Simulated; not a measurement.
# Be5ZnO6: a trial structure relaxed

Aim: relax a trial structure of Be5ZnO6 and see where it ends.

Computed with an electronic-structure code (DFT PBE, scalar-relativistic, plane waves, PAW, unless a step's input says otherwise).

## 1. Starting point

The structure is trigonal, space group P-3m1 (No. 164). Conventional cell: a = 2.917 Å, b = 2.917 Å, c = 14.288 Å, α = 90.00°, β = 90.00°, γ = 120.00°. Around Be (site symmetry 3m) lie 6 O at 2.06 Å. Be (site symmetry -3m) has 6 O at 2.06 Å in its first shell of neighbours. Around Zn (site symmetry -3m) lie 6 O at 2.06 Å. O (site symmetry 3m) has 6 Be at 2.06 Å in its first shell of neighbours. O (site symmetry 3m) is surrounded by 3 Zn at 2.06 Å and 3 Be at 2.06 Å.

Coordinates:

```cif
data_structure
_symmetry_space_group_name_H-M 'P-3m1'
_symmetry_Int_Tables_number 164
_cell_length_a 2.9166
_cell_length_b 2.9166
_cell_length_c 14.2883
_cell_angle_alpha 90.000
_cell_angle_beta 90.000
_cell_angle_gamma 120.000
_cell_volume 105.26
loop_
_atom_site_label
_atom_site_type_symbol
_atom_site_symmetry_multiplicity
_atom_site_Wyckoff_symbol
_atom_site_fract_x
_atom_site_fract_y
_atom_site_fract_z
_atom_site_occupancy
Be1 Be 2 d 0.33333 0.66667 0.83333 1
Be2 Be 2 d 0.66667 0.33333 0.66667 1
Be3 Be 1 b 0.00000 0.00000 0.50000 1
Zn1 Zn 1 a 0.00000 0.00000 0.00000 1
O1 O 2 c 0.00000 0.00000 0.75000 1
O2 O 2 d 0.33333 0.66667 0.58333 1
O3 O 2 d 0.33333 0.66667 0.08333 1
```

The start is an ordering of an alloy on its end members' structure types: elements ordered on the sites of the ZnO type, Be/Zn on Zn (P-3m1, No. 164).

## 2. A first look at the guess

input.yaml

```yaml
crystal:
  lattice:
    - [2.91658628, 0.0, 0.0]
    - [-1.45829314, 2.52583781, 0.0]
    - [0.0, 0.0, 14.28829634]
  atoms:
    - { symbol: Be, position: [0.33333333, 0.66666667, 0.83333333] }
    - { symbol: Be, position: [0.66666667, 0.33333333, 0.66666667] }
    - { symbol: Be, position: [0.0, 0.0, 0.5] }
    - { symbol: Be, position: [0.33333333, 0.66666667, 0.33333333] }
    - { symbol: Be, position: [0.66666667, 0.33333333, 0.16666667] }
    - { symbol: Zn, position: [0.0, 0.0, 0.0] }
    - { symbol: O, position: [0.0, 0.0, 0.75] }
    - { symbol: O, position: [0.33333333, 0.66666667, 0.58333333] }
    - { symbol: O, position: [0.66666667, 0.33333333, 0.41666667] }
    - { symbol: O, position: [0.0, 0.0, 0.25] }
    - { symbol: O, position: [0.33333333, 0.66666667, 0.08333333] }
    - { symbol: O, position: [0.66666667, 0.33333333, 0.91666667] }
basis:
  ecutwfc: 420
kpoints:
  mp_grid: { grid: [6, 6, 2] }
hamiltonian:
  xc: pbe
scf:
  occupations: { method: gaussian, width: 0.1 }
  lower_state_search: "off"
output:
  forces: true
  stress: true
  eigenvalues: true
```

Started as:

```
dft run input.yaml --threads 1 --pin off --max-ram 2560MiB --backend cpu --events-out ev --progress --plain --runs-dir out
```

Standard output:

```text
Warning: RAYON_NUM_THREADS=1 ignored (pool sized by the plan → 1); use --threads N
Engine: dft, x86_64-unknown-linux-gnu
Pseudopotentials: kind: paw
Pseudopotential: Be, paw, valence charge 2, recommended cutoff 420 eV (normal), Be.paw
Pseudopotential: Zn, paw, valence charge 12, recommended cutoff 420 eV (normal), Zn.paw
Pseudopotential: O, paw, valence charge 6, recommended cutoff 420 eV (normal), O.paw
Functional definition: PBE
  parameter kappa = 0.804
  parameter beta = 0.06672455060314922
  exchange = pbe_x(kappa = kappa, mu = beta*pi^2/3)
  correlation = pbe_c(beta = beta)
Crystal: 12 atoms, lattice volume = 105.259 Å³
Basis set: ecut = 420 eV, 2039 PW (Γ), exchange–correlation on 40×40×192 points (8 copies of the dense FFT grid, shifted against one another)
Bands: 41, of which v1, the nominal top of the filled ones, is band 29 counted from 1 (28 counted from 0)
Symmetry: 12 space group operations
Space group: P-3m1 (ITA 164), of the structure as read, at distance tolerance 4.7e-5 Å
k-points: 14 of 72
Non-local potential: Be, projectors of the file, l = 0: 2, l = 1: 2, l = 2: 1
Non-local potential: Zn, projectors of the file, l = 0: 2, l = 1: 2, l = 2: 3, l = 3: 1
Non-local potential: O, projectors of the file, l = 0: 2, l = 1: 2, l = 2: 1
PAW form: soft (Blöchl's): semilocal exchange-correlation on the pseudo side does not see the compensation charge
PAW one-centre angular grid: Be, 110 points (default); XC on 64 Gauss nodes
PAW one-centre angular grid: Zn, 590 points (default); XC on 64 Gauss nodes
PAW one-centre angular grid: O, 110 points (default); XC on 64 Gauss nodes
Initial density: superposition of atomic densities (neutral atoms: chi_scale 0, normalization atom), corrected by the library's trained network
Initial wavefunctions: pseudopotential atomic-orbital guess
Functional: x = pbe(κ = 0.804, μ = 0.2195149727645171), c = pbe(β = 0.06672455060314922)
SCF iter   1: F=—  HF=-7192.514541 eV  |F-HF|=—  |Δ(HF+E_count)|=         —  Δρ=2.69e-3  dr2=3.51e-2  ethr=1.77e-3  ⟨swp⟩=8.8  Hψ=3080  notcnv=0  defer=4
preconditioner: auto → none  [insulator: Δε(μ)=3.136 eV  Ē_g=14.261 eV  σ=0.100 eV  W_gap=1.00  n_scr=10 (ndim 8)  ℏωp=27.6 eV  f_vac=0.000  D(μ)=0.00/eV (n_scr^D=0)  ε∞_Penn≈4.7]
SCF iter   2: F=—  HF=-7192.506880 eV  |F-HF|=—  |Δ(HF+E_count)|=   7.66e-3  Δρ=1.49e-3  dr2=9.76e-3  ethr=6.06e-5  ⟨swp⟩=1.9  Hψ=884  notcnv=0  defer=7
SCF iter   3: F=—  HF=-7192.505163 eV  |F-HF|=—  |Δ(HF+E_count)|=   1.72e-3  Δρ=1.37e-3  dr2=1.82e-3  ethr=1.68e-5  ⟨swp⟩=2.0  Hψ=811  notcnv=0
automatic band count: iteration 3 solves 38 bands in place of 41: the levels show a gap, and the empty bands left out lie too high to hold charge; the band table lists the bands solved (type scf.n_extra_bands for more)
SCF iter   4: F=—  HF=-7192.504339 eV  |F-HF|=—  |Δ(HF+E_count)|=   8.24e-4  Δρ=3.37e-4  dr2=7.74e-5  ethr=3.13e-6  ⟨swp⟩=2.0  Hψ=811  notcnv=0
SCF iter   5: F=—  HF=-7192.504517 eV  |F-HF|=—  |Δ(HF+E_count)|=   1.78e-4  Δρ=8.33e-5  dr2=4.20e-6  ethr=1.34e-7  ⟨swp⟩=2.0  Hψ=935  notcnv=0  defer=8
SCF iter   6: F=—  HF=-7192.504517 eV  |F-HF|=—  |Δ(HF+E_count)|=   4.46e-7  Δρ=1.32e-5  dr2=1.13e-7  ethr=7.25e-9  ⟨swp⟩=2.0  Hψ=742  notcnv=0  defer=2
automatic band count: iteration 6 solves 36 bands in place of 38: the levels show a gap, and the empty bands left out lie too high to hold charge; the band table lists the bands solved (type scf.n_extra_bands for more)
SCF iter   7: F=-7192.504517 eV  HF=-7192.504517 eV  |F-HF|=5.56e-9  |Δ(HF+E_count)|=   2.75e-8  Δρ=3.95e-6  dr2=1.31e-8  ethr=1.72e-10  ⟨swp⟩=10.4  Hψ=2072  notcnv=0
SCF 1 converged in 7 iterations: F = -7192.504517 eV  dr2 = 1.31e-8
SCF converged after 7 iterations
Free energy (F): -7192.504517 eV
Harris-Foulkes:  -7192.504517 eV  (|F-HF|=5.56e-9)
Internal energy: -7192.504517 eV  (E = F + TS)
E sigma→0 (E₀):  -7192.504517 eV
Fermi energy:    7.553616 eV
--- Per-component energies (eV) ---
  E_band       = 6.628656
  E_kinetic    = 1251.446499
  E_local      = -5769.622458  (includes V_loc(G=0)·N_el)
  E_nonlocal   = 924.387513
  E_hartree    = 2466.782553
  E_xc         = -668.825389
  E_vxc        = -708.635570  (∫ρ·V_xc dr)
  E_paw        = -3075.874562  (= ΣΔE_a)
  E_vpaw       = -624.528983  (= ΣTr[D̂ρ^β])
  E_aug_tail   = 0.014406  (compensation charges beyond the density's cutoff)
  E_ewald      = -2320.813079
  E_smearing   = -0.000000  (= −TS)
  E_closure    = -0.000000  (closes the sum)
  Σ components = -7192.504517   (vs F -7192.504517, Δ=0.00e0)
--- Forces (eV/Å), atoms counted from 1 ---
  atom   1  Be     0.00000000    -0.00000000    -0.28669854
  atom   2  Be    -0.00000000     0.00000000     0.00170112
  atom   3  Be    -0.00000000     0.00000000     0.00000000
  atom   4  Be     0.00000000     0.00000000    -0.00170112
  atom   5  Be    -0.00000000     0.00000000     0.28669854
  atom   6  Zn     0.00000000     0.00000000     0.00000000
  atom   7  O      0.00000000     0.00000000    -0.01432212
  atom   8  O     -0.00000000     0.00000000    -0.00044694
  atom   9  O      0.00000000    -0.00000000     0.00044694
  atom  10  O     -0.00000000    -0.00000000     0.01432212
  atom  11  O     -0.00000000    -0.00000000     2.83261539
  atom  12  O      0.00000000     0.00000000    -2.83261539
  max |Σ_I F_I| component: 9.04e-21 eV/Å
--- Stress (GPa, compression-positive) ---
      -31.433944       0.000000       0.000000
        0.000000     -31.433944       0.000000
        0.000000       0.000000     -31.681287
  P = ⅓ Tr σ = -31.5164 GPa (-315.164 kbar)
--- Band table (eV; the first three rows and the last of 14) ---
  k-point 0: bands = ["-12.3277", "-11.8293", "-11.7658", "-11.2064", "-11.0980", "-10.7186", "-0.3743", "0.9447", "1.0385", "1.0385", "1.3860", "1.9703", "1.9703", "2.5562", "3.6004", "3.7962", "5.0758", "5.0758", "5.2360", "5.2360", "5.2861", "5.2861", "5.3270", "5.3365", "5.3365", "5.3941", "5.3941", "6.0934", "6.0934", "9.0091", "10.3288", "10.5741", "11.4526", "11.4701", "11.8321", "15.9949"]
  k-point 1: bands = ["-12.3223", "-11.9275", "-11.5111", "-11.4907", "-10.9194", "-10.7748", "-0.3418", "0.6905", "1.0384", "1.0384", "1.8652", "1.9703", "1.9703", "2.4113", "3.0065", "4.7122", "4.8555", "5.0757", "5.0757", "5.2394", "5.2394", "5.2775", "5.2775", "5.3450", "5.3450", "5.3907", "5.3907", "6.0934", "6.0934", "9.3504", "9.6793", "11.0962", "11.2855", "11.4876", "11.8050", "16.0367"]
  k-point 2: bands = ["-12.0454", "-11.5792", "-11.5387", "-11.0333", "-10.8966", "-10.5579", "-0.0113", "0.5912", "1.1352", "1.1779", "1.6669", "1.8730", "1.8930", "2.4517", "3.0317", "3.3827", "3.8389", "3.9539", "4.1640", "4.6633", "4.6776", "4.7366", "4.7715", "4.9497", "4.9911", "5.2097", "5.4223", "5.4614", "5.9786", "10.3907", "11.2819", "11.6693", "12.6125", "12.7751", "13.0806", "15.2075"]
  k-point 13: bands = ["-10.6881", "-10.6881", "-10.2539", "-10.2538", "-10.2514", "-10.2514", "0.3802", "0.3802", "0.6364", "1.1143", "1.1143", "1.4351", "1.5420", "1.5420", "2.0062", "2.0062", "2.0980", "2.1847", "2.4337", "2.4337", "2.5182", "3.2613", "3.2613", "4.2729", "4.3245", "4.3444", "4.3444", "5.1360", "5.1360", "13.6662", "13.6981", "13.7222", "13.7222", "14.1514", "14.1514", "15.2556"]
```

Wall time 7.2 s (1 thread of Intel Xeon at 2.50GHz (Skylake/Cascade Lake), shared host); peak memory 0.39 GiB.

From the probe: pressure -31.5 GPa, largest force 2.83 eV/Å, gap on this mesh 2.92 eV. A cheap, loose relaxation comes first.

(Continued in part 2 of 3.)
